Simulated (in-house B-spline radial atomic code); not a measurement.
# Fl⁶⁸⁺: RPA and G0W0 on different mean-field starts

G0W0 and RPA are one-shot methods. How much does the choice of start matter for Fl⁶⁸⁺?

The numbers are computed with an in-house B-spline radial atomic code, version 1 (RPA, second order, AC-SOSEX and G0W0 (contour deformation) on a scalar-relativistic mean field, all electrons; no spin-orbit coupling, Breit or QED terms, no two-electron picture change), except any that are marked as measured or tabulated.

## Step 1: The system

- element: flerovium (Z = 114)
- charge: +68
- electrons: 46
- configuration: [Kr] 4d10 (taken from the isoelectronic series)
- Hamiltonian: scalar-relativistic (spin-free one-electron X2C), finite nucleus
- starts: Hartree-Fock, PBE, CAM-B3LYP, PBE0, r2SCAN

The outer shells:

Fl68+
```
[Kr] core
4d [↑↓][↑↓][↑↓][↑↓][↑↓]
```

## Step 2: The run with the Hartree-Fock start

Settings of the run:

```ini
Z = 114
electrons = 46.0
configuration = [Kr] 4d10
hamiltonian = x2c
method = hf
lmax = 9
rms_radius = 6.103572572549927
spin_polarised = False
box_radius = 1.67
intervals = 59
```

Command:

```console
$ python run_gw.py task.json out
```

The settings of every run stand in task.json; they run in order.

Main fields of the result record, rounded:

```text
status: converged
energies [hartree]:
  mean_field: -45507.82104
  exx_total: -45507.82105
  exchange: -560.3197841
  rpa: -4.756606
  rpa_summed: -4.6775658
  direct_second_order: -4.9720153
  second_order_exchange: 1.4117481
  sosex: 1.3817777
rpa_by_multipole [hartree]: [-0.989963, -1.80202, -0.738751, -0.519084, -0.277164, -0.183034, -0.087756, -0.0488934, -0.0206575, -0.00795994, -0.00193109, -0.000348581]
polarisability [bohr^3: independent particles, RPA]: [0.00902928, 0.00686004]
gap [hartree]: 22.25451
levels [hartree]:
  - {"name": "4d", "occ": 1, "e": -190.6583, "sx": -8.207156, "vxc": -8.207156, "sc": -0.02401277, "z": 0.9956641, "qp": -190.6865, "tail": -0.004197499}
  - {"name": "4s", "occ": 1, "e": -253.361, "sx": -11.6516, "vxc": -11.6516, "sc": -0.5786652, "z": 0.9336581, "qp": -253.943, "tail": -0.003271669}
  - {"name": "3d", "occ": 1, "e": -392.9642, "sx": -17.20488, "vxc": -17.20488, "sc": 0.3942087, "z": 0.9891367, "qp": -392.5741, "tail": -0.004073879}
  - {"name": "4f", "occ": 0, "e": -168.4038, "sx": -3.942335, "vxc": -3.942335, "sc": -0.1667988, "z": 0.996767, "qp": -168.5763, "tail": -0.005658283}
```

Run time: 3 s. Hardware: 1 thread, shared host.

In the record, exx_total is the Hartree-Fock functional on the start's orbitals, rpa_summed the RPA energy up to lmax and rpa the same with the tail beyond it, gap the smallest same-spin excitation energy of the start. For a level, e is the start's value, sx and sc the exchange and correlation self-energies, vxc the start's own term, z the quasi-particle weight, and qp = e + sx − vxc + sc + tail. Deeper levels of weight under 0.85 meet poles of the self-energy and are not shown.

The 4d level moves from -5188.08 to -5188.85 eV (weight 1.00).

The largest part of the RPA energy comes from multipole 1 (39 % of the sum).

## Step 3: The run with the PBE start

Changes to the settings of step 2:

```diff
@@ -4,3 +4,3 @@
 hamiltonian = x2c
-method = hf
+method = pbe,pbe
 lmax = 9
```

Result record:

```text
status: converged
energies [hartree]:
  mean_field: -45522.10154
  exx_total: -45507.73662
  exchange: -560.3424089
  rpa: -4.9252411
  rpa_summed: -4.8456931
  direct_second_order: -5.1827848
  second_order_exchange: 1.4593176
  sosex: 1.4240582
rpa_by_multipole [hartree]: [-1.01426, -1.89894, -0.75813, -0.534536, -0.282749, -0.187839, -0.0888061, -0.0493199, -0.0208052, -0.00801056, -0.00194232, -0.000350498]
polarisability [bohr^3: independent particles, RPA]: [0.010626, 0.00768796]
gap [hartree]: 18.204
levels [hartree]:
  - {"name": "4d", "occ": 1, "e": -188.763, "sx": -8.227584, "vxc": -6.338619, "sc": -0.02027618, "z": 0.9946733, "qp": -190.6765, "tail": -0.004224885}
  - {"name": "4p", "occ": 1, "e": -214.2263, "sx": -9.93521, "vxc": -6.790423, "sc": -0.464004, "z": 0.9255294, "qp": -217.8386, "tail": -0.003448576}
  - {"name": "4s", "occ": 1, "e": -249.4232, "sx": -11.69603, "vxc": -7.767871, "sc": -0.2463334, "z": 0.9708306, "qp": -253.6011, "tail": -0.003417959}
  - {"name": "3d", "occ": 1, "e": -387.8869, "sx": -17.1855, "vxc": -12.12125, "sc": 0.4812215, "z": 0.9249225, "qp": -392.4737, "tail": -0.003818881}
  - {"name": "4f", "occ": 0, "e": -170.559, "sx": -3.970456, "vxc": -6.143396, "sc": -0.1743887, "z": 0.9961583, "qp": -168.5662, "tail": -0.005717291}
```

Wall time 3 s (1 thread, shared host).

Highest level 4d: -5136.50 eV in the start, -5188.57 eV after G0W0, weight 0.99.

## Step 4: The run with the CAM-B3LYP start

Changes to the settings of step 3:

```diff
@@ -4,3 +4,3 @@
 hamiltonian = x2c
-method = pbe,pbe
+method = camb3lyp
 lmax = 9
```

Result record:

```text
status: converged
energies [hartree]:
  mean_field: -45522.19725
  exx_total: -45507.76291
  exchange: -560.3520438
  rpa: -4.88546
  rpa_summed: -4.8060248
  direct_second_order: -5.1316936
  second_order_exchange: 1.4479651
  sosex: 1.4141125
rpa_by_multipole [hartree]: [-1.00948, -1.87477, -0.753807, -0.53092, -0.281506, -0.186679, -0.0885735, -0.0492257, -0.0207726, -0.00799935, -0.0019398, -0.000350058]
polarisability [bohr^3: independent particles, RPA]: [0.0101972, 0.00747409]
gap [hartree]: 19.13506
levels [hartree]:
  - {"name": "4d", "occ": 1, "e": -189.2143, "sx": -8.224001, "vxc": -6.786333, "sc": -0.02115671, "z": 0.9949304, "qp": -190.6773, "tail": -0.004218372}
  - {"name": "4p", "occ": 1, "e": -214.9125, "sx": -9.934371, "vxc": -7.474976, "sc": -0.5916429, "z": 0.8965733, "qp": -217.9669, "tail": -0.003361068}
  - {"name": "4s", "occ": 1, "e": -250.264, "sx": -11.68871, "vxc": -8.600862, "sc": -0.3001595, "z": 0.9663439, "qp": -253.6554, "tail": -0.003396703}
  - {"name": "3d", "occ": 1, "e": -388.9683, "sx": -17.18935, "vxc": -13.20846, "sc": 0.4432509, "z": 0.9808535, "qp": -392.51, "tail": -0.004051011}
  - {"name": "4f", "occ": 0, "e": -170.0792, "sx": -3.965465, "vxc": -5.655111, "sc": -0.1729415, "z": 0.9963135, "qp": -168.5682, "tail": -0.005704724}
```

It took 3.3 s on 1 thread, shared host.

Highest level 4d: -5148.78 eV in the start, -5188.59 eV after G0W0, weight 0.99.

## Step 5: The run with the PBE0 start

Changes to the settings of step 4:

```diff
@@ -4,3 +4,3 @@
 hamiltonian = x2c
-method = camb3lyp
+method = pbe0
 lmax = 9
```

Result record:

```text
status: converged
energies [hartree]:
  mean_field: -45519.25051
  exx_total: -45507.77391
  exchange: -560.3390264
  rpa: -4.8799657
  rpa_summed: -4.8005434
  direct_second_order: -5.1251593
  second_order_exchange: 1.4464456
  sosex: 1.4127282
rpa_by_multipole [hartree]: [-1.008, -1.87229, -0.753115, -0.530447, -0.281319, -0.186555, -0.0885424, -0.0492136, -0.0207685, -0.00799803, -0.00193955, -0.000350029]
polarisability [bohr^3: independent particles, RPA]: [0.0101652, 0.00745769]
gap [hartree]: 19.21984
levels [hartree]:
  - {"name": "4d", "occ": 1, "e": -189.2593, "sx": -8.222615, "vxc": -6.828933, "sc": -0.02142533, "z": 0.9949557, "qp": -190.6786, "tail": -0.004218193}
  - {"name": "4p", "occ": 1, "e": -215.0384, "sx": -9.934198, "vxc": -7.599035, "sc": -0.6068117, "z": 0.8930318, "qp": -217.9837, "tail": -0.003340493}
  - {"name": "4s", "occ": 1, "e": -250.4309, "sx": -11.68475, "vxc": -8.762221, "sc": -0.3082697, "z": 0.9656402, "qp": -253.6651, "tail": -0.003393928}
  - {"name": "3d", "occ": 1, "e": -389.1757, "sx": -17.19046, "vxc": -13.41238, "sc": 0.4352851, "z": 0.9816829, "qp": -392.5225, "tail": -0.004056625}
  - {"name": "4f", "occ": 0, "e": -170.0394, "sx": -3.963483, "vxc": -5.611487, "sc": -0.1724886, "z": 0.9963293, "qp": -168.5696, "tail": -0.005702628}
```

It took 3.1 s on 1 thread, shared host.

Highest level 4d: -5150.01 eV in the start, -5188.63 eV after G0W0, weight 0.99.

## Step 6: The run with the r2SCAN start

Changes to the settings of step 5:

```diff
@@ -4,3 +4,3 @@
 hamiltonian = x2c
-method = pbe0
+method = r2scan
 lmax = 9
```

Result record:

```text
status: converged
energies [hartree]:
  mean_field: -45518.67964
  exx_total: -45507.7802
  exchange: -560.3574716
  rpa: -4.8990081
  rpa_summed: -4.8198636
  direct_second_order: -5.1517918
  second_order_exchange: 1.4514816
  sosex: 1.4168541
rpa_by_multipole [hartree]: [-1.00866, -1.88822, -0.754551, -0.531826, -0.281373, -0.186831, -0.0883736, -0.0490766, -0.0207041, -0.00797056, -0.00193238, -0.000348604]
polarisability [bohr^3: independent particles, RPA]: [0.0104772, 0.00760969]
gap [hartree]: 18.50341
levels [hartree]:
  - {"name": "4d", "occ": 1, "e": -188.9249, "sx": -8.224772, "vxc": -6.492065, "sc": -0.0211692, "z": 0.9947903, "qp": -190.683, "tail": -0.004197828}
  - {"name": "4p", "occ": 1, "e": -214.6853, "sx": -9.935307, "vxc": -7.242128, "sc": -0.5033545, "z": 0.9173883, "qp": -217.8853, "tail": -0.003396439}
  - {"name": "4s", "occ": 1, "e": -249.9968, "sx": -11.67952, "vxc": -8.318041, "sc": -0.2726788, "z": 0.9690078, "qp": -253.6343, "tail": -0.003389972}
  - {"name": "3d", "occ": 1, "e": -388.4794, "sx": -17.18737, "vxc": -12.70113, "sc": 0.4475065, "z": 0.9806444, "qp": -392.5222, "tail": -0.004038285}
  - {"name": "4f", "occ": 0, "e": -170.4215, "sx": -3.967074, "vxc": -5.993323, "sc": -0.1722813, "z": 0.9962367, "qp": -168.5732, "tail": -0.005679764}
```

It took 2.7 s on 1 thread, shared host.

Highest level 4d: -5140.91 eV in the start, -5188.75 eV after G0W0, weight 0.99.

## Step 7: The members side by side

```
       start  level  mean field (eV)  G0W0 (eV)  weight  RPA (hartree)  RPA+SOSEX (hartree)  α, direct RPA (bohr³)   time
Hartree-Fock     4d         -5188.08   -5188.85   0.996       -4.75661             -3.37483               0.006860    3 s
         PBE     4d         -5136.50   -5188.57   0.995       -4.92524             -3.50118               0.007688    3 s
   CAM-B3LYP     4d         -5148.78   -5188.59   0.995       -4.88546             -3.47135               0.007474  3.3 s
        PBE0     4d         -5150.01   -5188.63   0.995       -4.87997             -3.46724               0.007458  3.1 s
      r2SCAN     4d         -5140.91   -5188.75   0.995       -4.89901             -3.48215               0.007610  2.7 s
```

Times are single runs on a shared host.

## Step 8: What came out

| quantity | value |
| --- | --- |
| highest level, mean field (range over the runs) | -5188.08 to -5136.50 eV |
| highest level, G0W0 (range over the runs) | -5188.85 to -5188.57 eV |
| RPA correlation energy | -4.925 to -4.757 hartree |
| RPA+SOSEX | -3.5012 to -3.3748 hartree |

What this shows: The starts spread the highest level over 51.6 eV; after G0W0 0.27 eV remain, 0.53 % of that. Semilocal starts leave the level too high; G0W0 lowers it by 48 to 52 eV. RPA gives the most correlation on PBE and the least on Hartree-Fock (3.4 % apart); over the runs it loosely follows the gap of the start, as smaller excitation energies give more correlation. Spin-orbit coupling, which splits the 4d shell strongly in so heavy an element, is left out.
